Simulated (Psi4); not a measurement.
**Si2H4OF2 (SMILES O[SiH](F)[SiH2]F) at PBE0/6-311+G(d,p) (density fitting with cc-pvtz-jkfit, sweep point 4)**

Aim: the vertical ionisation energy of Si2H4OF2 at PBE0/6-311+G** (density fitting with cc-pvtz-jkfit, sweep point 4), from 2 runs. 

The results are computed with Psi4 1.11.

3 further runs of the same task are left out: 1 that didn't finish, 2 set aside as unsound or not needed. Runs told in other sessions of the task aren't counted.

**1. The molecule**

The species is Si2H4OF2 (9 atoms), meant as a singlet with charge 0. SMILES: `O[SiH](F)[SiH2]F`. The shape is that of a PBE0-D4/def2-TZVP optimisation. This is one conformer, not always the lowest.

Bond lengths: O1–Si2 1.634 Å, Si2–F3 1.601 Å, Si2–Si4 2.358 Å, Si4–F5 1.612 Å, O1–H6 0.959 Å, Si2–H7 1.480 Å, Si4–H8 1.485 Å, Si4–H9 1.487 Å. Some angles: O1–Si2–F3 110.8°, O1–Si2–Si4 109.5°, F3–Si2–Si4 107.8°, Si2–Si4–F5 106.0°, O1–Si2–H7 106.2°, F3–Si2–H7 107.1°, Si4–Si2–H7 115.4°, Si2–O1–H6 118.4°, Si2–Si4–H8 114.0°, Si2–Si4–H9 111.6°.

**2. The energy at PBE0/6-311+G(d,p) (density fitting with cc-pvtz-jkfit, sweep point 4)**

Contents of input.in:

```
memory 1600 mb

molecule {
  0 1
  O      0.844300     1.766700    -0.485000
  Si     0.969400     0.137800    -0.453100
  F      0.986700    -0.459700    -1.938500
  Si    -0.894000    -0.772400     0.668300
  F     -2.133900     0.202600     0.333800
  H     -0.014200     2.154900    -0.665100
  H      2.284600    -0.163900     0.153800
  H     -1.253000    -2.143900     0.226600
  H     -0.701500    -0.768300     2.142300
  symmetry c1
}

set {
  basis 6-311+G**
  puream true
  scf_type df
  dft_radial_points 99
  dft_spherical_points 590
  df_basis_scf cc-pvtz-jkfit
}

energy_value, wavefunction = energy("pbe0", return_wfn=True)
print_variables()
```

Command:

```
$ psi4 -n 1 input.in input.out
```

input.out:

```text
[...]
  Running in c1 symmetry.
[...]
  Nuclear repulsion =  307.691362764727273
[...]
  Multiplicity = 1
[...]
  Nalpha       = 29
  Nbeta        = 29
[...]
    Number of basis functions: 150
[...]
   @DF-RKS iter   1:  -855.79139610375523   -4.66667e-01   5.98391e-03 DIIS/ADIIS
[...]
   @DF-RKS iter   9:  -856.03686666629392   -1.59065e-08   4.09718e-07 DIIS
[...]
    Orbital Energies [Eh]
    ---------------------
    Doubly Occupied:
       1A    -66.304811     2A    -66.288727     3A    -24.769110
       4A    -24.766619     5A    -19.231592     6A     -5.387844
       7A     -5.374418     8A     -3.724189     9A     -3.722063
      10A     -3.720151    11A     -3.711209    12A     -3.706996
      13A     -3.706964    14A     -1.232358    15A     -1.231624
      16A     -1.063774    17A     -0.621669    18A     -0.587157
      19A     -0.537657    20A     -0.487449    21A     -0.484393
      22A     -0.477904    23A     -0.474844    24A     -0.459898
      25A     -0.427536    26A     -0.405023    27A     -0.378753
      28A     -0.367785    29A     -0.309800
[...]
  @DF-RKS Final Energy:  -856.03686666629392
   => Energetics <=
    Nuclear Repulsion Energy =            307.6913627647272733
    One-Electron Energy =               -1800.5847604925434098
    Two-Electron Energy =                 691.7192037124857507
    DFT Exchange-Correlation Energy =     -54.8626726509635745
    Empirical Dispersion Energy =           0.0000000000000000
    VV10 Nonlocal Energy =                  0.0000000000000000
    Total Energy =                       -856.0368666662939177
[...]
 Multipole Moments:
 ------------------------------------------------------------------------------------
     Multipole            Electronic (a.u.)      Nuclear  (a.u.)        Total (a.u.)
 ------------------------------------------------------------------------------------
 L = 1.  Multiply by 2.5417464519 to convert [e a0] to [Debye]
 Dipole X            :         -1.5376397            1.4823891           -0.0552506
 Dipole Y            :          0.4864736           -0.7050850           -0.2186113
 Dipole Z            :         -3.2514387            3.7666490            0.5152103
 Magnitude           :                                                    0.5623924
[...]
```

Run time: 19 s. Hardware: 1 thread of AMD EPYC 9B14 (Zen 4), shared host; peak memory 1.1 GiB.

**3. The doublet cation, same level**

Contents of job.inp:

```
memory 1600 mb

molecule system {
  1 2
  O      0.844300     1.766700    -0.485000
  Si     0.969400     0.137800    -0.453100
  F      0.986700    -0.459700    -1.938500
  Si    -0.894000    -0.772400     0.668300
  F     -2.133900     0.202600     0.333800
  H     -0.014200     2.154900    -0.665100
  H      2.284600    -0.163900     0.153800
  H     -1.253000    -2.143900     0.226600
  H     -0.701500    -0.768300     2.142300
  units angstrom
  symmetry c1
}

set basis 6-311+G**
set reference uks
set puream true
set scf_type df
set dft_radial_points 99
set dft_spherical_points 590
set df_basis_scf cc-pvtz-jkfit
set maxiter 100

E, wfn = energy('pbe0', return_wfn=True)
```

Command:

```
$ psi4 -i job.inp -o job.out -n 1
```

job.out:

```text
[...]
  Running in c1 symmetry.
[...]
  Nuclear repulsion =  307.691362764727273
[...]
  Multiplicity = 2
[...]
  Nalpha       = 29
  Nbeta        = 28
[...]
    Number of basis functions: 150
[...]
   @DF-UKS iter   1:  -855.43056706890320   -1.05838e-01   5.62048e-03 ADIIS/DIIS
[...]
   @DF-UKS iter  11:  -855.64858746375523   -1.15881e-07   5.47303e-07 DIIS
[...]
   @S^2 Observed:                7.549147930E-01
[...]
    Orbital Energies [Eh]
    ---------------------
    Alpha Occupied:
       1A    -66.557644     2A    -66.541535     3A    -24.990510
       4A    -24.987869     5A    -19.469181     6A     -5.639996
       7A     -5.626096     8A     -3.977230     9A     -3.974493
      10A     -3.971746    11A     -3.964243    12A     -3.960516
      13A     -3.956165    14A     -1.448788    15A     -1.447894
      16A     -1.293831    17A     -0.860932    18A     -0.813334
      19A     -0.756365    20A     -0.712297    21A     -0.704771
      22A     -0.694643    23A     -0.687864    24A     -0.675882
      25A     -0.657190    26A     -0.633641    27A     -0.601935
      28A     -0.588191    29A     -0.569572
    Alpha Virtual:
[...]
  @DF-UKS Final Energy:  -855.64858746375523
   => Energetics <=
    Nuclear Repulsion Energy =            307.6913627647272733
    One-Electron Energy =               -1787.1719164624601035
    Two-Electron Energy =                 678.4163699469530684
    DFT Exchange-Correlation Energy =     -54.5844037129754867
    Empirical Dispersion Energy =           0.0000000000000000
    VV10 Nonlocal Energy =                  0.0000000000000000
    Total Energy =                       -855.6485874637552342
  UHF NO Occupations:
  HONO-2 :   27  A 1.9993294
  HONO-1 :   28  A 1.9989780
[...]
 Multipole Moments:
 ------------------------------------------------------------------------------------
     Multipole            Electronic (a.u.)      Nuclear  (a.u.)        Total (a.u.)
 ------------------------------------------------------------------------------------
 L = 1.  Multiply by 2.5417464519 to convert [e a0] to [Debye]
 Dipole X            :         -1.2284262            1.4823891            0.2539629
 Dipole Y            :          0.0867895           -0.7050850           -0.6182955
 Dipole Z            :         -2.5717410            3.7666490            1.1949080
 Magnitude           :                                                    1.3691573
[...]
```

Run time: 35 s. Hardware: 1 thread of AMD EPYC 9B14 (Zen 4), shared host; peak memory 1.1 GiB.

**4. What came out**

Level: PBE0/6-311+G** (density fitting with cc-pvtz-jkfit, sweep point 4).

| quantity | value |
| --- | --- |
| singlet Si2H4OF2: total energy | -856.03687 Eh |
| singlet Si2H4OF2: dipole moment | 1.43 D |
| singlet Si2H4OF2: HOMO energy | -8.43 eV |
| singlet Si2H4OF2: LUMO energy | -1.35 eV |
| singlet Si2H4OF2: HOMO–LUMO gap | 7.08 eV |
| doublet cation: total energy | -855.64859 Eh |
| doublet cation: HOMO energy (highest over α and β) | -15.50 eV |
| doublet cation: LUMO energy (lowest over α and β) | -12.68 eV |
| doublet cation: ⟨S²⟩ | 0.755 |
| vertical ionisation energy (to the doublet cation) | 10.566 eV |

**Reading.** Removing an electron at fixed nuclei costs 10.57 eV (244 kcal/mol). The negative HOMO energy of the first species, 8.43 eV, lies 2.14 eV below that difference.
